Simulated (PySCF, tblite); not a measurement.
# C₆H₉FO: a rotation path, then NMR shifts on frames, part 2 of 2

tblite 0.8.0 and PySCF 2.14.0. Atoms count from 0.

**5. Nuclear shieldings: image 4, PBE0/pcSseg-1**

The job: settings as JSON, then the geometry in Å.

```
{"job": {"kind": "nmr", "xc": "PBE0", "basis": "pcSseg-1", "pop": false}, "charge": 0, "multiplicity": 1}
C     -3.325500    -0.009100    -0.656400
C     -2.163000    -0.028900    -0.940100
C     -0.747500    -0.047000    -1.236300
C      0.092900     0.497500    -0.062900
C     -0.102800    -0.395400     1.160700
F      0.199600     0.276700     2.321200
O      1.423800     0.641300    -0.542000
C      2.484500     0.105700     0.211500
H     -4.348600     0.008400    -0.426700
H     -0.427600    -1.068100    -1.463400
H     -0.544200     0.575600    -2.110200
H     -0.275800     1.501200     0.204600
H      0.527900    -1.287700     1.137600
H     -1.156200    -0.683800     1.230500
H      2.472400     0.446500     1.250500
H      2.494600    -0.990800     0.185000
H      3.388500     0.470000    -0.273700
```

With the program's defaults for keys left out, this is: GIAO PBE0/pcSseg-1 NMR shielding, non-relativistic, gas phase.

Log:

```text
coarse grid: 14272 points
cycle   1  E = -408.3526854016  dE =  9.914e-01  |g| = 7.194e-01  |ddm| = 3.684e+00
cycle   2  E = -408.2751452987  dE =  7.754e-02  |g| = 1.007e+00  |ddm| = 1.908e+00
cycle   3  E = -408.4456356377  dE = -1.705e-01  |g| = 1.161e-01  |ddm| = 1.247e+00
cycle   4  E = -408.4478475014  dE = -2.212e-03  |g| = 5.612e-02  |ddm| = 1.417e-01
cycle   5  E = -408.4484507328  dE = -6.032e-04  |g| = 2.672e-02  |ddm| = 5.243e-02
cycle   6  E = -408.4486207457  dE = -1.700e-04  |g| = 3.894e-03  |ddm| = 2.071e-02
cycle   7  E = -408.4486238104  dE = -3.065e-06  |g| = 1.397e-03  |ddm| = 3.903e-03
final grid: 138408 points
cycle   8  E = -408.5159655587  dE = -4.766e-05  |g| = 1.218e-02  |ddm| = 3.717e-02
cycle   9  E = -408.5159385273  dE =  2.703e-05  |g| = 1.758e-02  |ddm| = 2.447e-02
cycle  10  E = -408.5159933703  dE = -5.484e-05  |g| = 1.683e-03  |ddm| = 1.607e-02
cycle  11  E = -408.5159939380  dE = -5.678e-07  |g| = 4.805e-04  |ddm| = 1.936e-03
cycle  12  E = -408.5159939778  dE = -3.976e-08  |g| = 2.644e-04  |ddm| = 4.777e-04
cycle  13  E = -408.5159939949  dE = -1.711e-08  |g| = 3.194e-05  |ddm| = 2.032e-04
cycle  14  E = -408.5159939951  dE = -2.232e-10  |g| = 9.570e-06  |ddm| = 3.719e-05
converged SCF energy = -408.5159939951

GIAO shielding tensors (ppm)
atom      isotropic    diamagn.    paramagn.     s11        s22        s33       span
  0 C      109.370     256.797    -147.428     35.085     39.078    253.945    218.860
  1 C      100.861     264.854    -163.993      1.389      6.608    294.586    293.198
  2 C      162.798     247.964     -85.166    138.110    165.226    185.058     46.948
  3 C      104.284     244.195    -139.911     82.558     94.103    136.192     53.634
  4 C      102.286     246.451    -144.165     61.815     82.900    162.142    100.327
  5 F      414.404     472.414     -58.010    367.857    409.917    465.438     97.581
  6 O      314.773     396.326     -81.553    255.656    315.043    373.620    117.964
  7 C      132.430     244.223    -111.794    106.561    109.337    181.390     74.829
  8 H       30.253      33.955      -3.702     24.909     25.113     40.737     15.828
  9 H       29.700      29.389       0.311     25.530     29.438     34.133      8.602
 10 H       29.160      28.166       0.994     23.708     29.254     34.518     10.810
 11 H       27.184      30.724      -3.541     24.061     27.110     30.380      6.320
 12 H       26.536      31.108      -4.572     24.460     26.624     28.524      4.064
 13 H       26.478      30.281      -3.803     21.308     26.567     31.558     10.250
 14 H       27.981      28.908      -0.927     23.693     26.641     33.610      9.917
 15 H       28.025      29.786      -1.761     24.141     25.651     34.282     10.140
 16 H       27.953      27.687       0.266     23.734     25.629     34.497     10.762
```

It took 25 s on 1 thread of Arm Neoverse V2, shared host; peak memory 0.83 GiB.

In short: δ C1 86.1, C4 84.6, C3 82.6, C0 77.6, H13 5.24, H12 5.18 ppm.

**6. Shielding tensors: image 6, PBE0/pcSseg-1**

The job: settings as JSON, then the geometry in Å.

```
{"job": {"kind": "nmr", "xc": "PBE0", "basis": "pcSseg-1", "pop": false}, "charge": 0, "multiplicity": 1}
C     -3.233400    -0.167600    -0.751100
C     -2.055500    -0.112900    -0.956500
C     -0.624200    -0.030900    -1.159200
C      0.071800     0.627900     0.055300
C     -0.152700    -0.230300     1.300800
F      0.056800     0.495600     2.446700
O      1.420100     0.944300    -0.234200
C      2.408400    -0.020800     0.040200
H     -4.268400    -0.218400    -0.587600
H     -0.220400    -1.032600    -1.331100
H     -0.417500     0.581500    -2.040400
H     -0.398300     1.604000     0.232100
H      0.522900    -1.089600     1.343000
H     -1.191500    -0.573500     1.323300
H      2.565600    -0.139100     1.118000
H      2.186200    -0.996200    -0.407400
H      3.323200     0.370700    -0.401500
```

Level: GIAO PBE0/pcSseg-1 NMR shielding, non-relativistic, gas phase.

Log:

```text
coarse grid: 14272 points
cycle   1  E = -408.3526866930  dE =  9.913e-01  |g| = 7.205e-01  |ddm| = 3.700e+00
cycle   2  E = -408.2728673073  dE =  7.982e-02  |g| = 1.014e+00  |ddm| = 1.782e+00
cycle   3  E = -408.4461085320  dE = -1.732e-01  |g| = 1.219e-01  |ddm| = 1.150e+00
cycle   4  E = -408.4485297973  dE = -2.421e-03  |g| = 6.034e-02  |ddm| = 1.428e-01
cycle   5  E = -408.4492487911  dE = -7.190e-04  |g| = 2.692e-02  |ddm| = 5.481e-02
cycle   6  E = -408.4494213697  dE = -1.726e-04  |g| = 3.975e-03  |ddm| = 2.133e-02
cycle   7  E = -408.4494245235  dE = -3.154e-06  |g| = 1.470e-03  |ddm| = 3.906e-03
final grid: 138408 points
cycle   8  E = -408.5170147234  dE = -5.148e-05  |g| = 1.235e-02  |ddm| = 3.900e-02
cycle   9  E = -408.5169871091  dE =  2.761e-05  |g| = 1.780e-02  |ddm| = 2.247e-02
cycle  10  E = -408.5170434315  dE = -5.632e-05  |g| = 1.693e-03  |ddm| = 1.480e-02
cycle  11  E = -408.5170440088  dE = -5.773e-07  |g| = 4.603e-04  |ddm| = 1.907e-03
cycle  12  E = -408.5170440417  dE = -3.293e-08  |g| = 2.761e-04  |ddm| = 4.679e-04
cycle  13  E = -408.5170440604  dE = -1.869e-08  |g| = 3.562e-05  |ddm| = 2.085e-04
cycle  14  E = -408.5170440607  dE = -2.822e-10  |g| = 9.726e-06  |ddm| = 4.053e-05
converged SCF energy = -408.5170440607

GIAO shielding tensors (ppm)
atom      isotropic    diamagn.    paramagn.     s11        s22        s33       span
  0 C      108.884     256.858    -147.974     35.115     38.331    253.207    218.092
  1 C      100.862     263.949    -163.087      1.497      6.398    294.692    293.195
  2 C      166.244     249.388     -83.144    139.371    174.058    185.302     45.931
  3 C      105.036     244.335    -139.299     79.677     98.297    137.134     57.457
  4 C      104.183     245.870    -141.687     63.156     82.704    166.688    103.532
  5 F      423.597     471.403     -47.805    372.192    425.499    473.102    100.910
  6 O      313.962     394.794     -80.832    281.524    294.187    366.175     84.651
  7 C      134.512     244.993    -110.481    108.774    115.755    179.009     70.235
  8 H       30.213      33.876      -3.664     24.893     25.081     40.664     15.771
  9 H       29.451      29.596      -0.145     24.665     29.938     33.751      9.086
 10 H       29.318      28.008       1.310     23.744     29.098     35.113     11.368
 11 H       27.182      30.613      -3.431     23.797     27.243     30.507      6.710
 12 H       26.616      30.909      -4.294     24.462     26.908     28.477      4.014
 13 H       26.498      30.314      -3.816     21.282     26.694     31.517     10.235
 14 H       28.054      29.033      -0.979     23.792     26.266     34.105     10.313
 15 H       28.691      30.178      -1.487     24.592     26.682     34.799     10.207
 16 H       27.989      27.816       0.173     23.851     25.645     34.471     10.620
```

Wall time 26 s (1 thread of Arm Neoverse V2, shared host); peak memory 0.86 GiB.

In short: δ C1 86.1, C4 82.7, C3 81.9, C0 78.0, H13 5.22, H12 5.10 ppm.

**7. Shielding tensors: image 8, PBE0/pcSseg-1**

The job: settings as JSON, then the geometry in Å.

```
{"job": {"kind": "nmr", "xc": "PBE0", "basis": "pcSseg-1", "pop": false}, "charge": 0, "multiplicity": 1}
C     -3.183400    -0.178500    -0.894900
C     -1.988900    -0.163200    -0.962400
C     -0.543300    -0.135100    -1.027900
C      0.054100     0.643000     0.165400
C     -0.191700    -0.153500     1.452100
F      0.134600     0.584700     2.559800
O      1.395100     1.022500    -0.044500
C      2.358200    -0.000300    -0.150600
H     -4.231000    -0.196800    -0.849500
H     -0.167600    -1.162500    -1.037700
H     -0.233000     0.360400    -1.951700
H     -0.464200     1.605000     0.260800
H      0.405900    -1.069800     1.491800
H     -1.255800    -0.398700     1.528600
H      2.461100    -0.570700     0.777700
H      2.144900    -0.685900    -0.977700
H      3.298000     0.511400    -0.349500
```

Method: GIAO PBE0/pcSseg-1 NMR shielding, non-relativistic, gas phase.

Log:

```text
coarse grid: 14272 points
cycle   1  E = -408.3531822119  dE =  9.956e-01  |g| = 7.204e-01  |ddm| = 3.729e+00
cycle   2  E = -408.2727208095  dE =  8.046e-02  |g| = 1.015e+00  |ddm| = 1.628e+00
cycle   3  E = -408.4468484381  dE = -1.741e-01  |g| = 1.250e-01  |ddm| = 1.017e+00
cycle   4  E = -408.4494062945  dE = -2.558e-03  |g| = 6.165e-02  |ddm| = 1.383e-01
cycle   5  E = -408.4501590749  dE = -7.528e-04  |g| = 2.711e-02  |ddm| = 5.474e-02
cycle   6  E = -408.4503339780  dE = -1.749e-04  |g| = 4.077e-03  |ddm| = 2.187e-02
cycle   7  E = -408.4503372358  dE = -3.258e-06  |g| = 1.523e-03  |ddm| = 3.937e-03
final grid: 138408 points
cycle   8  E = -408.5183882403  dE = -5.437e-05  |g| = 1.231e-02  |ddm| = 5.090e-02
cycle   9  E = -408.5183604086  dE =  2.783e-05  |g| = 1.781e-02  |ddm| = 2.153e-02
cycle  10  E = -408.5184168790  dE = -5.647e-05  |g| = 1.741e-03  |ddm| = 1.348e-02
cycle  11  E = -408.5184174897  dE = -6.107e-07  |g| = 5.067e-04  |ddm| = 1.821e-03
cycle  12  E = -408.5184175333  dE = -4.362e-08  |g| = 2.798e-04  |ddm| = 5.068e-04
cycle  13  E = -408.5184175524  dE = -1.909e-08  |g| = 3.641e-05  |ddm| = 2.214e-04
cycle  14  E = -408.5184175527  dE = -2.944e-10  |g| = 1.005e-05  |ddm| = 4.488e-05
converged SCF energy = -408.5184175527

GIAO shielding tensors (ppm)
atom      isotropic    diamagn.    paramagn.     s11        s22        s33       span
  0 C      108.299     257.355    -149.056     35.682     38.386    250.828    215.146
  1 C      101.471     260.150    -158.679      1.745      6.320    296.349    294.604
  2 C      167.095     251.918     -84.823    145.914    176.151    179.219     33.305
  3 C      105.968     244.774    -138.806     80.104     99.649    138.150     58.046
  4 C      105.664     245.284    -139.620     63.351     82.237    171.402    108.051
  5 F      424.650     470.510     -45.860    373.206    434.441    466.304     93.098
  6 O      307.944     394.151     -86.207    267.461    298.816    357.556     90.095
  7 C      137.167     245.168    -108.001    110.824    117.631    183.046     72.222
  8 H       30.172      33.995      -3.823     24.929     25.092     40.496     15.567
  9 H       29.325      30.136      -0.811     24.367     30.223     33.385      9.019
 10 H       29.291      28.356       0.935     23.541     29.411     34.922     11.381
 11 H       27.236      30.655      -3.419     23.786     26.888     31.035      7.249
 12 H       26.717      30.429      -3.712     24.185     27.374     28.592      4.407
 13 H       26.707      29.881      -3.174     21.345     27.307     31.469     10.124
 14 H       28.194      29.470      -1.276     23.779     26.649     34.155     10.375
 15 H       28.780      29.807      -1.027     24.110     27.569     34.661     10.551
 16 H       28.056      27.857       0.199     23.933     25.595     34.639     10.706
```

Wall time 26 s (1 thread of Arm Neoverse V2, shared host); peak memory 0.85 GiB.

In short: δ C1 85.5, C4 81.3, C3 81.0, C0 78.6, H13 5.01, H12 5.00 ppm.

**8. Side by side: NMR shifts**

Shifts (ppm) of some atoms, chosen among heavy atoms and hydrogens apart, with basis size and wall time:

```tsv
frame	C4	C3	C7	H15	H11	F5	O6	functions	time
image 0	92.9	85.7	61.0	3.96	3.74	-240.3	50.4	181	26 s
image 2	88.0	83.6	57.9	3.80	4.12	-240.2	37.7	181	26 s
image 4	84.6	82.6	54.5	3.69	4.53	-243.5	21.3	181	25 s
image 6	82.7	81.9	52.4	3.03	4.53	-252.7	22.1	181	26 s
image 8	81.3	81.0	49.8	2.94	4.48	-253.7	28.1	181	26 s
```

**9. Summary of results**

The summary covers parts 1 to 2.

| quantity | value |
| --- | --- |
| barrier | 0.184 eV (4.2 kcal/mol) at image 4 |
| end to end (GFN2-xTB) | 0.108 eV |
| 13C shifts against TMS (PBE0/pcSseg-1, image 0) | 92.9, 85.8, 85.7, 77.4, 61.0, 23.5 ppm |
| 1H shifts against TMS (PBE0/pcSseg-1, image 0) | 5.31, 4.78, 3.96, 3.83, 3.74, 3.42, 2.54, 2.09, 1.47 ppm |
| 19F shifts against CFCl3 (PBE0/pcSseg-1, image 0) | -240.3 ppm |
| 17O shifts against H2O (PBE0/pcSseg-1, image 0) | 50.4 ppm |
| range of the shift of O6 | 21.3 to 50.4 ppm |

Along the band the dihedral turns by 127°, and the top (dihedral 230°) lies 4.2 kcal/mol above the start (GFN2-xTB, rough), so at room temperature this motion is fast. The top was not checked by a frequency run. Shifts at one fixed geometry are not the observed spectrum, which averages over the motion. In the first frame run (image 0): The largest span, 292 ppm, is at C1, where the paramagnetic term is -163 ppm. In ppm, O6 moves most: its shift spreads over 29.1 ppm, from 21.3 (image 4) to 50.4 (image 0).
